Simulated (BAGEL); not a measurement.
# HF/3-21G (density fitting with qzvpp-jkfit) run of C2H3BClF (SMILES B/C(F)=C\Cl)

What is the vertical ionisation energy of C2H3BClF at HF/3-21G (density fitting with qzvpp-jkfit)? 

The calculation is run with BAGEL 1.2.2.

1 further run of the same task is left out (set aside as unsound or not needed).

## (1) The system as given

The species is C2H3BClF (8 atoms), meant as a singlet with charge 0. SMILES: `B/C(F)=C\Cl`. The coordinates come from a GFN2-xTB relaxation.

Bond lengths: B1–C2 1.540 Å, C2–F3 1.366 Å, C2–C4 1.346 Å, C4–Cl5 1.692 Å, B1–H6 1.165 Å, B1–H7 1.165 Å, C4–H8 1.083 Å. Angles: B1–C2–F3 117.5°, B1–C2–C4 129.7°, F3–C2–C4 112.8°, C2–C4–Cl5 124.0°, C2–B1–H6 118.9°, C2–B1–H7 119.2°, C2–C4–H8 121.3°, Cl5–C4–H8 114.7°, H6–B1–H7 121.8°.

## (2) The energy at HF/3-21G (density fitting with qzvpp-jkfit)

The input, calc.json:

```json
{ "bagel" : [

{
  "title" : "molecule",
  "basis" : "3-21g",
  "df_basis" : "qzvpp-jkfit",
  "angstrom" : "true",
  "geometry" : [
    { "atom" : "B", "xyz" : [    0.033020,    1.359770,   -0.083640 ] },
    { "atom" : "C", "xyz" : [    0.267800,   -0.084380,    0.395390 ] },
    { "atom" : "F", "xyz" : [    1.029460,   -0.261080,    1.514990 ] },
    { "atom" : "C", "xyz" : [   -0.169700,   -1.245090,   -0.126430 ] },
    { "atom" : "Cl", "xyz" : [   -1.135400,   -1.355620,   -1.511330 ] },
    { "atom" : "H", "xyz" : [    0.510690,    2.236830,    0.516170 ] },
    { "atom" : "H", "xyz" : [   -0.615970,    1.545930,   -1.032490 ] },
    { "atom" : "H", "xyz" : [    0.080090,   -2.196350,    0.327340 ] }
  ]
},
{ "title" : "hf" },
{ "title" : "print", "file" : "orbitals.molden", "orbitals" : "true" }

]}
```

On the command line:

```console
$ BAGEL_NUM_THREADS=1 BAGEL calc.json > calc.out
```

Standard output:

```text
* using 1 threads per process

  ===============================================================
  ===============================================================

  *** Geometry ***

  { "atom" : "B", "xyz" : [      0.062399,      2.569593,     -0.158057 ] },
  { "atom" : "C", "xyz" : [      0.506069,     -0.159455,      0.747179 ] },
  { "atom" : "F", "xyz" : [      1.945397,     -0.493370,      2.862916 ] },
  { "atom" : "C", "xyz" : [     -0.320687,     -2.352879,     -0.238918 ] },
  { "atom" : "Cl", "xyz" : [     -2.145595,     -2.561751,     -2.856000 ] },
  { "atom" : "H", "xyz" : [      0.965064,      4.226996,      0.975420 ] },
  { "atom" : "H", "xyz" : [     -1.164015,      2.921384,     -1.951123 ] },
  { "atom" : "H", "xyz" : [      0.151348,     -4.150500,      0.618583 ] },

  Number of auxiliary basis functions:      484

  Since a DF basis is specified, we compute 2- and 3-index integrals:
    o Being stored without compression. Storage requirement is 0.012 GB

  Number of basis functions:       55
  Number of electrons      :       46

    * METHOD: MOLECULE                             0.16

  *** RHF ***

  === Nuclear Repulsion ===
   189.0280994043

      * DIIS with orbital gradients will be used.

  === RHF iteration (3-21g) ===
      0       -657.63972950          0.01725672           0.04
      1       -657.71041207          0.00944888           0.04
      2       -657.72953086          0.00178152           0.04
      3       -657.73091082          0.00029885           0.04
      4       -657.73096185          0.00012828           0.04
      5       -657.73097183          0.00004352           0.04
      6       -657.73097289          0.00000995           0.04
      7       -657.73097297          0.00000368           0.04
      8       -657.73097298          0.00000147           0.04
      9       -657.73097298          0.00000043           0.04
     10       -657.73097298          0.00000016           0.04
     11       -657.73097298          0.00000005           0.04
     12       -657.73097298          0.00000002           0.04
     13       -657.73097298          0.00000001           0.04
    * SCF iteration converged.

    * Permanent dipole moment:
           (    0.089976,     0.115422,     0.119783) a.u.

    * METHOD: HF                                   0.70

    * METHOD: PRINT                                0.01

  ===============================================================
```

It took 1 s on 1 thread of Arm Neoverse V2, shared host.

## (3) The doublet cation

The input, hf.json:

```json
{ "bagel": [

{
  "title": "molecule",
  "basis": "3-21g",
  "df_basis": "qzvpp-jkfit",
  "angstrom": "true",
  "geometry": [
    { "atom": "B", "xyz": [       0.033020,       1.359770,      -0.083640 ] },
    { "atom": "C", "xyz": [       0.267800,      -0.084380,       0.395390 ] },
    { "atom": "F", "xyz": [       1.029460,      -0.261080,       1.514990 ] },
    { "atom": "C", "xyz": [      -0.169700,      -1.245090,      -0.126430 ] },
    { "atom": "Cl", "xyz": [      -1.135400,      -1.355620,      -1.511330 ] },
    { "atom": "H", "xyz": [       0.510690,       2.236830,       0.516170 ] },
    { "atom": "H", "xyz": [      -0.615970,       1.545930,      -1.032490 ] },
    { "atom": "H", "xyz": [       0.080090,      -2.196350,       0.327340 ] }
  ]
},

{ "title": "uhf", "charge": 1, "nopen": 1 },

{ "title": "print", "file": "orbitals.molden", "orbitals": "true" }

]}
```

On the command line:

```console
$ BAGEL_NUM_THREADS=1 BAGEL hf.json > hf.out
```

Standard output:

```text
* using 1 threads per process

  ===============================================================
  ===============================================================

  *** Geometry ***

  { "atom" : "B", "xyz" : [      0.062399,      2.569593,     -0.158057 ] },
  { "atom" : "C", "xyz" : [      0.506069,     -0.159455,      0.747179 ] },
  { "atom" : "F", "xyz" : [      1.945397,     -0.493370,      2.862916 ] },
  { "atom" : "C", "xyz" : [     -0.320687,     -2.352879,     -0.238918 ] },
  { "atom" : "Cl", "xyz" : [     -2.145595,     -2.561751,     -2.856000 ] },
  { "atom" : "H", "xyz" : [      0.965064,      4.226996,      0.975420 ] },
  { "atom" : "H", "xyz" : [     -1.164015,      2.921384,     -1.951123 ] },
  { "atom" : "H", "xyz" : [      0.151348,     -4.150500,      0.618583 ] },

  Number of auxiliary basis functions:      484

  Since a DF basis is specified, we compute 2- and 3-index integrals:
    o Being stored without compression. Storage requirement is 0.012 GB

  Number of basis functions:       55
  Number of electrons      :       46

    * METHOD: MOLECULE                             0.16

  *** Open-shell HF ***

  === Nuclear Repulsion ===
   189.0280994043

      * DIIS with orbital gradients will be used.

  === UHF iteration (3-21g) ===
      0       -657.23159830          0.04252900           0.08
      1       -657.33405957          0.02888879           0.08
      2       -657.36229529          0.01970397           0.08
      3       -657.38327519          0.00128659           0.08
      4       -657.38365793          0.00050174           0.08
      5       -657.38373324          0.00029615           0.08
      6       -657.38378062          0.00015183           0.08
      7       -657.38380429          0.00008879           0.08
      8       -657.38381382          0.00004987           0.08
      9       -657.38381882          0.00002362           0.08
     10       -657.38381957          0.00001400           0.08
     11       -657.38381976          0.00000869           0.08
     12       -657.38381986          0.00000371           0.08
     13       -657.38381987          0.00000153           0.08
     14       -657.38381988          0.00000073           0.08
     15       -657.38381988          0.00000051           0.08
     16       -657.38381988          0.00000027           0.08
     17       -657.38381988          0.00000017           0.08
     18       -657.38381988          0.00000010           0.08
     19       -657.38381988          0.00000008           0.08
     20       -657.38381988          0.00000004           0.08
     21       -657.38381988          0.00000002           0.08
     22       -657.38381988          0.00000001           0.08
    * SCF iteration converged.

    * S^2 (UHF) is 0.7556

    * Permanent dipole moment:
           (    0.049389,     0.087621,     0.064218) a.u.

    * METHOD: UHF                                  1.95

    * METHOD: PRINT                                0.01

  ===============================================================
```

Run time: 2.3 s. Hardware: 1 thread of Arm Neoverse V2, shared host.

## (4) Summary of results

Level: HF/3-21G (density fitting with qzvpp-jkfit).

| quantity | value |
| --- | --- |
| singlet C2H3BClF: total energy | -657.73097 Eh |
| singlet C2H3BClF: dipole moment | 0.48 D |
| singlet C2H3BClF: HOMO energy | -10.36 eV |
| singlet C2H3BClF: LUMO energy | 0.92 eV |
| singlet C2H3BClF: HOMO–LUMO gap | 11.27 eV |
| doublet cation: total energy | -657.38382 Eh |
| doublet cation: ⟨S²⟩ | 0.756 |
| vertical ionisation energy (to the doublet cation) | 9.447 eV |

What this shows: Removing an electron at fixed nuclei costs 9.45 eV (911 kJ/mol). The negative HOMO energy of the first species, 10.36 eV, lies 0.91 eV above that difference.
